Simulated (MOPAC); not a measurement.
**One shape, several levels: ZnF2 (SMILES [F][Zn][F])**

Aim: a comparison of 4 runs (AM1, PM6, PM6-ORG, PM7) of ZnF2. 

The results are computed with MOPAC 23.2.5.

7 further runs of the same task are left out: 2 that didn't finish, 5 set aside as unsound or not needed.

### 1 The structure to begin with

ZnF2: 3 atoms, total charge 0, spin state singlet. As SMILES, `[F][Zn][F]`. Geometry: relaxed at PBE0-D4/def2-TZVP.

Bond lengths: F1–Zn2 1.732 Å, Zn2–F3 1.732 Å. Angles: F1–Zn2–F3 180.0°.

### 2 Energy and forces at AM1 (run 1)

The input, calc.mop:

```
AM1 DISP GRADIENTS BONDS 1SCF AUX(PRECISION=6) THREADS=1
gradient of F2Zn

F -1.404900 1 0.723100 1 -0.697400 1
Zn -0.003700 1 -0.021800 1 -0.004500 1
F 1.397700 1 -0.766100 1 0.688700 1
```

Run with:

```
mopac calc.mop
```

calc.out:

```text
MOPAC v23.2.5
AM1 CALCULATION RESULTS
[...]
           Empirical Formula: F2 Zn  =     3 atoms
      MOLECULAR POINT GROUP   :   D*h
[...]
     SCF FIELD WAS ACHIEVED
[...]
                              SUM =        -50.44315 KCAL/MOL = FINAL HEAT OF FORMATION
          TOTAL ENERGY            =      -1000.03856 EV
          ELECTRONIC ENERGY       =      -1413.25439 EV
          CORE-CORE REPULSION     =        413.21583 EV
          COSMO AREA              =         72.99 SQUARE ANGSTROMS
          COSMO VOLUME            =         50.08 CUBIC ANGSTROMS
          GRADIENT NORM           =         15.28233          =       8.82326 PER ATOM
          IONIZATION POTENTIAL    =         13.353730 EV
          HOMO LUMO ENERGIES (EV) =        -13.354  0.056
          NO. OF FILLED LEVELS    =          8
          MOLECULAR WEIGHT        =        103.3768         POINT GROUP:  D*h
[...]
                             CARTESIAN COORDINATES
   1    F       -1.404900000     0.723100000    -0.697400000
   2   Zn       -0.003700000    -0.021800000    -0.004500000
   3    F        1.397700000    -0.766100000     0.688700000
           Empirical Formula: F2 Zn  =     3 atoms
      MOLECULAR POINT GROUP   :   D*h
[...]
              NET ATOMIC CHARGES AND DIPOLE CONTRIBUTIONS
  ATOM NO.   TYPE          CHARGE      No. of ELECS.   s-Pop       p-Pop
    1          F          -0.374707        7.3747     1.88015     5.49456
    2         Zn           0.749419        1.2506     0.55509     0.69549
    3          F          -0.374711        7.3747     1.88015     5.49456
 DIPOLE           X         Y         Z       TOTAL
 POINT-CHG.    -0.000    -0.001    -0.001     0.001
 HYBRID        -0.000    -0.000    -0.000     0.000
 SUM           -0.000    -0.001    -0.001     0.002
[...]
 * JOB ENDED NORMALLY *
[...]
```

Wall time 0.04 s (1 thread of Arm Neoverse N1, shared host).

### 3 Energy and forces at PM6 (run 2)

The input, calc.mop:

```
PM6 1SCF BONDS GRADIENTS DISP AUX(PRECISION=6) THREADS=1
F2Zn, PM6

F     -1.404900 1     0.723100 1    -0.697400 1
Zn    -0.003700 1    -0.021800 1    -0.004500 1
F      1.397700 1    -0.766100 1     0.688700 1
```

Run with:

```
mopac calc.mop
```

calc.out:

```text
MOPAC v23.2.5
PM6 CALCULATION RESULTS
[...]
           Empirical Formula: F2 Zn  =     3 atoms
      MOLECULAR POINT GROUP   :   D*h
[...]
     SCF FIELD WAS ACHIEVED
[...]
                              SUM =       -101.99513 KCAL/MOL = FINAL HEAT OF FORMATION
          TOTAL ENERGY            =       -971.10235 EV
          ELECTRONIC ENERGY       =      -1351.68457 EV
          CORE-CORE REPULSION     =        380.58222 EV
          COSMO AREA              =         72.99 SQUARE ANGSTROMS
          COSMO VOLUME            =         50.08 CUBIC ANGSTROMS
          GRADIENT NORM           =          7.90271          =       4.56263 PER ATOM
          IONIZATION POTENTIAL    =         13.654275 EV
          HOMO LUMO ENERGIES (EV) =        -13.654 -2.169
          NO. OF FILLED LEVELS    =          8
          MOLECULAR WEIGHT        =        103.3768         POINT GROUP:  D*h
[...]
                             CARTESIAN COORDINATES
   1    F       -1.404900000     0.723100000    -0.697400000
   2   Zn       -0.003700000    -0.021800000    -0.004500000
   3    F        1.397700000    -0.766100000     0.688700000
           Empirical Formula: F2 Zn  =     3 atoms
      MOLECULAR POINT GROUP   :   D*h
[...]
              NET ATOMIC CHARGES AND DIPOLE CONTRIBUTIONS
  ATOM NO.   TYPE          CHARGE      No. of ELECS.   s-Pop       p-Pop
    1          F          -0.213444        7.2134     1.95577     5.25768
    2         Zn           0.426876        1.5731     1.01643     0.55670
    3          F          -0.213432        7.2134     1.95577     5.25766
 DIPOLE           X         Y         Z       TOTAL
 POINT-CHG.    -0.000    -0.001    -0.000     0.001
 HYBRID        -0.000    -0.000    -0.000     0.001
 SUM           -0.000    -0.001    -0.001     0.001
[...]
 * JOB ENDED NORMALLY *
[...]
```

It took 0.04 s on 1 thread of Arm Neoverse N1, shared host.

### 4 Energy and forces at PM6-ORG (run 3)

The input, input.mop:

```
DISP GRADIENTS BONDS 1SCF PM6-ORG THREADS=1 AUX(PRECISION=6)
job F2Zn
[F][Zn][F]
F -1.404900 1 0.723100 1 -0.697400 1
Zn -0.003700 1 -0.021800 1 -0.004500 1
F 1.397700 1 -0.766100 1 0.688700 1
```

Run with:

```
mopac input.mop
```

input.out:

```text
MOPAC v23.2.5
PM6-ORG CALCULATION RESULTS
[...]
           Empirical Formula: F2 Zn  =     3 atoms
      MOLECULAR POINT GROUP   :   D*h
[...]
     SCF FIELD WAS ACHIEVED
[...]
                              SUM =        -50.37846 KCAL/MOL = FINAL HEAT OF FORMATION
          TOTAL ENERGY            =       -960.05449 EV
          ELECTRONIC ENERGY       =      -1322.78376 EV
          CORE-CORE REPULSION     =        362.72927 EV
          COSMO AREA              =         72.99 SQUARE ANGSTROMS
          COSMO VOLUME            =         50.08 CUBIC ANGSTROMS
          GRADIENT NORM           =         63.03182          =       36.39144 PER ATOM
          IONIZATION POTENTIAL    =         13.767846 EV
          HOMO LUMO ENERGIES (EV) =        -13.768 -3.036
          NO. OF FILLED LEVELS    =          8
          MOLECULAR WEIGHT        =        103.3768         POINT GROUP:  D*h
[...]
                             CARTESIAN COORDINATES
   1    F       -1.404900000     0.723100000    -0.697400000
   2   Zn       -0.003700000    -0.021800000    -0.004500000
   3    F        1.397700000    -0.766100000     0.688700000
           Empirical Formula: F2 Zn  =     3 atoms
      MOLECULAR POINT GROUP   :   D*h
[...]
              NET ATOMIC CHARGES AND DIPOLE CONTRIBUTIONS
  ATOM NO.   TYPE          CHARGE      No. of ELECS.   s-Pop       p-Pop
    1          F          -0.399576        7.3996     1.96065     5.43893
    2         Zn           0.799147        1.2009     0.68686     0.51399
    3          F          -0.399571        7.3996     1.96065     5.43892
 DIPOLE           X         Y         Z       TOTAL
 POINT-CHG.    -0.000    -0.001    -0.001     0.001
 HYBRID        -0.000    -0.000    -0.000     0.001
 SUM           -0.001    -0.002    -0.001     0.002
[...]
 * JOB ENDED NORMALLY *
[...]
```

It took 0.04 s on 1 thread of Arm Neoverse N1, shared host.

### 5 Energy and gradient at PM7 (run 4)

The input, job.mop:

```
PM7 1SCF DISP GRADIENTS BONDS AUX(PRECISION=9) THREADS=1
F2Zn, PM7

F -1.404900 1 0.723100 1 -0.697400 1
Zn -0.003700 1 -0.021800 1 -0.004500 1
F 1.397700 1 -0.766100 1 0.688700 1
```

Run with:

```
mopac job.mop
```

job.out:

```text
MOPAC v23.2.5
PM7 CALCULATION RESULTS
[...]
           Empirical Formula: F2 Zn  =     3 atoms
      MOLECULAR POINT GROUP   :   D*h
[...]
     SCF FIELD WAS ACHIEVED
[...]
                              SUM =        -69.74281 KCAL/MOL = FINAL HEAT OF FORMATION
          TOTAL ENERGY            =       -958.38232 EV
          ELECTRONIC ENERGY       =      -1329.55966 EV
          CORE-CORE REPULSION     =        371.17735 EV
          COSMO AREA              =         72.99 SQUARE ANGSTROMS
          COSMO VOLUME            =         50.08 CUBIC ANGSTROMS
          GRADIENT NORM           =         46.03208          =       26.57664 PER ATOM
          IONIZATION POTENTIAL    =         13.405790 EV
          HOMO LUMO ENERGIES (EV) =        -13.406 -0.007
          NO. OF FILLED LEVELS    =          8
          MOLECULAR WEIGHT        =        103.3768         POINT GROUP:  D*h
[...]
                             CARTESIAN COORDINATES
   1    F       -1.404900000     0.723100000    -0.697400000
   2   Zn       -0.003700000    -0.021800000    -0.004500000
   3    F        1.397700000    -0.766100000     0.688700000
           Empirical Formula: F2 Zn  =     3 atoms
      MOLECULAR POINT GROUP   :   D*h
[...]
              NET ATOMIC CHARGES AND DIPOLE CONTRIBUTIONS
  ATOM NO.   TYPE          CHARGE      No. of ELECS.   s-Pop       p-Pop
    1          F          -0.465753        7.4658     1.95493     5.51082
    2         Zn           0.931503        1.0685     0.62950     0.43900
    3          F          -0.465750        7.4657     1.95494     5.51081
 DIPOLE           X         Y         Z       TOTAL
 POINT-CHG.    -0.000    -0.001    -0.001     0.002
 HYBRID        -0.000    -0.000    -0.000     0.001
 SUM           -0.001    -0.002    -0.001     0.002
[...]
 * JOB ENDED NORMALLY *
[...]
```

Wall time 0.04 s (1 thread of Arm Neoverse N1, shared host).

### 6 All runs side by side

```tsv
run	level	heat of formation (kcal/mol)	dipole moment (D)	HOMO energy (eV)	LUMO energy (eV)	wall time
1	AM1	-50.44	0.00	-13.35	0.06	0.04 s
2	PM6	-102.00	0.00	-13.65	-2.17	0.04 s
3	PM6-ORG	-50.38	0.00	-13.77	-3.04	0.04 s
4	PM7	-69.74	0.00	-13.41	-0.01	0.04 s
```

### 7 Results

| quantity | value |
| --- | --- |
| run 4: total energy | -35.21990 Eh |
| run 4: dipole moment | 0.00 D |
| run 4: HOMO energy | -13.41 eV |
| run 4: LUMO energy | -0.01 eV |
| run 4: HOMO–LUMO gap | 13.40 eV |
| run 4: dispersion energy | -0.27 kJ/mol |
| run 4: heat of formation at this unrelaxed shape | -69.7 kcal/mol |
| run 4: largest force on an atom | 1.412 eV/Å |

The HOMO–LUMO gap runs from 10.73 eV (PM6-ORG) to 13.41 eV (AM1). Force-field and semi-empirical energies have zeros of their own, so their totals don't compare. All runs together took 0.16 s, the longest 0.04 s.
